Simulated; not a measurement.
# CaMnO3: the cost of one run

Method: DFT r²SCAN, scalar-relativistic, plane waves, PAW.

### Step 1. Starting point

It takes space group Pnma (No. 62, orthorhombic). Conventional cell: a = 5.268 Å, b = 7.420 Å, c = 5.241 Å, α = 90.00°, β = 90.00°, γ = 90.00°. Ca (site symmetry m) is surrounded by 8 O at 2.32 to 2.58 Å. Mn (site symmetry -1) has 6 O at 1.89 to 1.90 Å as nearest neighbours. O (site symmetry m) has 2 Mn at 1.89 Å and 2 Ca at 2.32 to 2.41 Å as nearest neighbours. O (site symmetry 1) has 2 Mn at 1.89 to 1.90 Å and 3 Ca at 2.33 to 2.58 Å as nearest neighbours.

As a file:

```xyz
20
Lattice="5.2675 0.0000 0.0000 0.0000 7.4198 0.0000 0.0000 0.0000 5.2408" Properties=species:S:1:pos:R:3 pbc="T T T"
Ca    2.8280    1.8549    2.6559
Ca    0.1942    1.8549    5.2052
Ca    2.4395    5.5648    2.5849
Ca    5.0733    5.5648    0.0355
Mn    2.6338    0.0000    0.0000
Mn    0.0000    3.7099    2.6204
Mn    2.6338    3.7099    0.0000
Mn    0.0000    0.0000    2.6204
O     5.2107    1.8549    2.2660
O     2.5769    1.8549    0.3543
O     0.0568    5.5648    2.9747
O     2.6906    5.5648    4.8864
O     4.1455    0.2602    4.1285
O     1.5118    3.4497    3.7327
O     1.1220    3.9700    1.1123
O     3.7557    7.1596    1.5081
O     1.1220    7.1596    1.1123
O     3.7557    3.9700    1.5081
O     4.1455    3.4497    4.1285
O     1.5118    0.2602    3.7327
```

Starting moments: Mn 2.65, -2.65 μB.

### Step 2. Bands and density of states at the final cell

Input file input.yaml:

```yaml
crystal:
  lattice:
    - [5.2675108024, 0.0, 0.0]
    - [0.0, 7.4197556369, 8.2e-09]
    - [0.0, 5.8e-09, 5.2407545052]
  atoms:
    - { symbol: Ca, position: [0.5368695126, 0.2499999979, 0.5067781412] }
    - { symbol: Ca, position: [0.0368695126, 0.2500000021, 0.9932218588] }
    - { symbol: Ca, position: [0.4631304874, 0.7500000021, 0.4932218588] }
    - { symbol: Ca, position: [0.9631304874, 0.7499999979, 0.0067781412] }
    - { symbol: Mn, position: [0.5, 0.0, 0.0], spin: 2.65 }
    - { symbol: Mn, position: [0.0, 0.5, 0.5], spin: 2.65 }
    - { symbol: Mn, position: [0.5, 0.5, 0.0], spin: -2.65 }
    - { symbol: Mn, position: [0.0, 0.0, 0.5], spin: -2.65 }
    - { symbol: O, position: [0.9892127451, 0.2500000002, 0.4323869029] }
    - { symbol: O, position: [0.4892127451, 0.2499999998, 0.0676130971] }
    - { symbol: O, position: [0.0107872549, 0.7499999998, 0.5676130971] }
    - { symbol: O, position: [0.5107872549, 0.7500000002, 0.9323869029] }
    - { symbol: O, position: [0.787001123, 0.0350626073, 0.7877612686] }
    - { symbol: O, position: [0.287001123, 0.4649373927, 0.7122387314] }
    - { symbol: O, position: [0.2129988785, 0.5350626077, 0.2122387327] }
    - { symbol: O, position: [0.7129988785, 0.9649373923, 0.2877612673] }
    - { symbol: O, position: [0.212998877, 0.9649373927, 0.2122387314] }
    - { symbol: O, position: [0.712998877, 0.5350626073, 0.2877612686] }
    - { symbol: O, position: [0.7870011215, 0.4649373923, 0.7877612673] }
    - { symbol: O, position: [0.2870011215, 0.0350626077, 0.7122387327] }
basis:
  ecutwfc: 500
  ecutrho_ratio: 4
kpoints:
  mp_grid: { grid: [4, 4, 4] }
  band_path:
    path:
      - [[0.0, 0.0, 0.0], [0.5, 0.0, 0.0], [0.5, 0.5, 0.0], [0.0, 0.5, 0.0], [0.0, 0.0, 0.0], [0.0, 0.0, 0.5], [0.5, 0.0, 0.5], [0.5, 0.5, 0.5], [0.0, 0.5, 0.5], [0.0, 0.0, 0.5]]
      - [[0.5, 0.0, 0.0], [0.5, 0.0, 0.5]]
      - [[0.0, 0.5, 0.0], [0.0, 0.5, 0.5]]
      - [[0.5, 0.5, 0.0], [0.5, 0.5, 0.5]]
    npoints: 10
hamiltonian:
  xc: r2scan
scf:
  occupations: { method: gaussian, width: 0.05 }
  n_extra_bands: 65
output:
  forces: true
  stress: true
  eigenvalues: true
  populations: true
  dos: { projected: true, de: 0.02, nscf_kmesh: { grid: [6, 6, 6] } }
  bader: false
magnetization:
  spin_polarized: true
checkpoint:
  read: start.run
  write: ck
  compress: false
  write_wavefunctions: false
  write_every: 100000
```

The run starts from a saved state of the same cell, the folder start.run.

Run with:

```sh
> dft run input.yaml --threads 8 --pin off --max-ram 22528MiB --backend cpu --events-out ev --progress --plain --runs-dir out
```

**Question.** How long does this run take on 8 threads of Intel Xeon Platinum 8259CL at 2.50GHz (Skylake/Cascade Lake), shared host, and how much memory does it need?

About 2.1 min, with a peak of 5.1 GiB.
